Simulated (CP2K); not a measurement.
# GeH3Br (SMILES [GeH3][Br]): PM6

What is the vertical ionisation energy of GeH3Br at PM6? 

The calculation is run with CP2K 2026.2.

6 further runs of the same task are left out: 3 that didn't finish, 3 set aside as unsound or not needed.

### 1 The structure to begin with

GeH3Br: 5 atoms, total charge 0, spin state singlet. As SMILES, `[GeH3][Br]`. The shape is that of a PBE0-D4/def2-TZVP optimisation.

Bond lengths: Ge1–Br2 2.309 Å, Ge1–H3 1.532 Å, Ge1–H4 1.532 Å, Ge1–H5 1.532 Å. Angles: Br2–Ge1–H3 107.2°, Br2–Ge1–H4 107.2°, Br2–Ge1–H5 107.2°, H3–Ge1–H4 111.7°, H3–Ge1–H5 111.7°, H4–Ge1–H5 111.7°.

### 2 The energy at PM6

qs.inp reads:

```
&GLOBAL
  PROJECT_NAME qs
  RUN_TYPE ENERGY
  PRINT_LEVEL MEDIUM
&END GLOBAL

&FORCE_EVAL
  METHOD Quickstep
  &DFT
    &QS
      METHOD PM6
      EPS_DEFAULT 1.0E-10
      &SE
        &COULOMB
          CUTOFF [angstrom] 50
          RC_RANGE [angstrom] 0
        &END COULOMB
        &EXCHANGE
          CUTOFF [angstrom] 50
          RC_RANGE [angstrom] 0
        &END EXCHANGE
      &END SE
    &END QS
    &POISSON
      PERIODIC NONE
      POISSON_SOLVER ANALYTIC
    &END POISSON
    &SCF
      SCF_GUESS ATOMIC
      EPS_SCF 1.0E-06
      MAX_SCF 30
      &OT
        MINIMIZER DIIS
        PRECONDITIONER FULL_ALL
      &END OT
      &OUTER_SCF
        EPS_SCF 1.0E-06
        MAX_SCF 8
      &END OUTER_SCF
    &END SCF
    # extra output
    &PRINT
      &MOMENTS
        PERIODIC F
        REFERENCE COM
        MAX_MOMENT 1
      &END MOMENTS
      &MO_CUBES
        NLUMO 5
        NHOMO -1
        WRITE_CUBE F
      &END MO_CUBES
      &HIRSHFELD OFF
      &END HIRSHFELD
    &END PRINT
  &END DFT
  &SUBSYS
    &CELL
      ABC 19 18.4 18.7
      PERIODIC NONE
    &END CELL
    &COORD
      UNIT bohr
      Ge     0.2627475     0.0258704    -0.2440581
      Br    -2.9261464    -0.2881643     2.7179364
      H      0.2422818     2.7442414    -1.2379596
      H     -0.3254675    -1.8820349    -2.3396510
      H      2.7466224    -0.5998936     1.1037323
    &END COORD
    &TOPOLOGY
      &CENTER_COORDINATES
      &END CENTER_COORDINATES
    &END TOPOLOGY
  &END SUBSYS
&END FORCE_EVAL
```

Started as:

```
$ OMP_NUM_THREADS=1 cp2k.psmp -i qs.inp > qs.out 2>&1
```

Log:

```text
CP2K| version string:                                       CP2K version 2026.2
[...]
 GLOBAL| Method name                                                        CP2K
[...]
 GLOBAL| Run type                                                         ENERGY
[...]
                             - Atoms:                                          5
[...]
                             - Spherical basis functions:                     16
[...]
 Number of electrons:                                                         14
[...]
     1 OT DIIS     0.15E+00    0.0     0.21685912       -11.2240690023 -1.12E+01
[...]
     2 OT DIIS     0.15E+00    0.0     0.00000060       -12.8324187643 -1.34E-11
  *** SCF run converged in     2 steps ***
  Core-core repulsion energy [eV]:                            333.90518703589493
  Core Hamiltonian energy [eV]:                              -528.90278887017757
  Two-electron integral energy [eV]:                         -308.38054193984624
  Electronic energy [eV]:                                    -683.09305984010064
  Total energy [eV]:                                         -349.18787280420571
  Atomic reference energy [eV]:                               349.19309221763547
  Heat of formation [kcal/mol]:                                 0.12036254258750
[...]
 SE_DIPOLE| Moment [Debye]         -1.78385317      -0.17568500       1.65690922
 SE_DIPOLE| Derivative [a.u.]       0.00000000       0.00000000       0.00000000
 *** WARNING in qs_scf_post_se.F:140 :: Printing of MO cube files not ***
 *** implemented for Semi-Empirical method.                           ***
 ENERGY| Total FORCE_EVAL ( QS ) energy [hartree]            -12.832418764328025
[...]
```

It took 0.38 s on 1 thread of Arm Neoverse V2, shared host.

### 3 The doublet cation at the same level

gas.inp reads:

```
&GLOBAL
 PROJECT_NAME gas
 RUN_TYPE ENERGY
 PRINT_LEVEL MEDIUM
&END GLOBAL

&FORCE_EVAL
 METHOD QS
 &DFT
  CHARGE 1
  MULTIPLICITY 2
  LSD T
  ! Quickstep
  &QS
   METHOD PM6
   EPS_DEFAULT 1.0E-10
   &SE
    &COULOMB
     CUTOFF [angstrom] 50
     RC_RANGE [angstrom] 0
    &END COULOMB
    &EXCHANGE
     CUTOFF [angstrom] 50
     RC_RANGE [angstrom] 0
    &END EXCHANGE
   &END SE
  &END QS
  &POISSON
   PERIODIC NONE
   POISSON_SOLVER ANALYTIC
  &END POISSON
  ! SCF settings
  &SCF
   SCF_GUESS ATOMIC
   EPS_SCF 1.0E-06
   MAX_SCF 30
   &OT ON
    MINIMIZER DIIS
    PRECONDITIONER FULL_ALL
   &END OT
   &OUTER_SCF
    EPS_SCF 1.0E-06
    MAX_SCF 8
   &END OUTER_SCF
  &END SCF
  ! extra output
  &PRINT
   &MOMENTS
    PERIODIC F
    REFERENCE COM
    MAX_MOMENT 1
   &END MOMENTS
   &MO_CUBES
    NLUMO 5
    NHOMO -1
    WRITE_CUBE F
   &END MO_CUBES
   &HIRSHFELD OFF
   &END HIRSHFELD
  &END PRINT
 &END DFT
 &SUBSYS
  &CELL
   ABC [angstrom] 19 18.4 18.7
   PERIODIC NONE
  &END CELL
  &COORD
   UNIT bohr
   Ge     0.2627475     0.0258704    -0.2440581
   Br    -2.9261464    -0.2881643     2.7179364
   H      0.2422818     2.7442414    -1.2379596
   H     -0.3254675    -1.8820349    -2.3396510
   H      2.7466224    -0.5998936     1.1037323
  &END COORD
  &TOPOLOGY
   &CENTER_COORDINATES
   &END CENTER_COORDINATES
  &END TOPOLOGY
 &END SUBSYS
&END FORCE_EVAL
```

Started as:

```
$ OMP_NUM_THREADS=1 cp2k.psmp -i gas.inp -o gas.out
```

Log:

```text
CP2K| version string:                                       CP2K version 2026.2
[...]
 GLOBAL| Method name                                                        CP2K
[...]
 GLOBAL| Run type                                                         ENERGY
[...]
                             - Atoms:                                          5
[...]
                             - Spherical basis functions:                     16
[...]
 Number of electrons:                                                          7
[...]
     1 OT DIIS     0.15E+00    0.0     0.13102014       -10.7496775281 -1.07E+01
[...]
     9 OT DIIS     0.15E+00    0.0     0.00000087       -12.4605682762 -5.25E-10
  *** SCF run converged in     9 steps ***
  Core-core repulsion energy [eV]:                            333.90518703589493
  Core Hamiltonian energy [eV]:                              -488.05384194200252
  Two-electron integral energy [eV]:                         -369.84130305799403
  Electronic energy [eV]:                                    -672.97449347099951
  Total energy [eV]:                                         -339.06930643510458
  Atomic reference energy [eV]:                               349.19309221763547
  Heat of formation [kcal/mol]:                               233.46006477494944
[...]
 SE_DIPOLE| Moment [Debye]         -0.52709116      -0.22897898       0.47696873
 SE_DIPOLE| Derivative [a.u.]       0.00000000       0.00000000       0.00000000
 *** WARNING in qs_scf_post_se.F:140 :: Printing of MO cube files not ***
 *** implemented for Semi-Empirical method.                           ***
 ENERGY| Total FORCE_EVAL ( QS ) energy [hartree]            -12.460568276221991
[...]
```

It took 0.62 s on 1 thread of Arm Neoverse V2, shared host.

### 4 What came out

Level: PM6.

```
                                          quantity           value
                      singlet GeH3Br: total energy    -12.83242 Eh
                     singlet GeH3Br: dipole moment          2.44 D
                 singlet GeH3Br: heat of formation    0.1 kcal/mol
                      doublet cation: total energy    -12.46057 Eh
                 doublet cation: heat of formation  233.5 kcal/mol
vertical ionisation energy (to the doublet cation)       10.119 eV
```

Removing an electron at fixed nuclei costs 10.12 eV (976 kJ/mol).
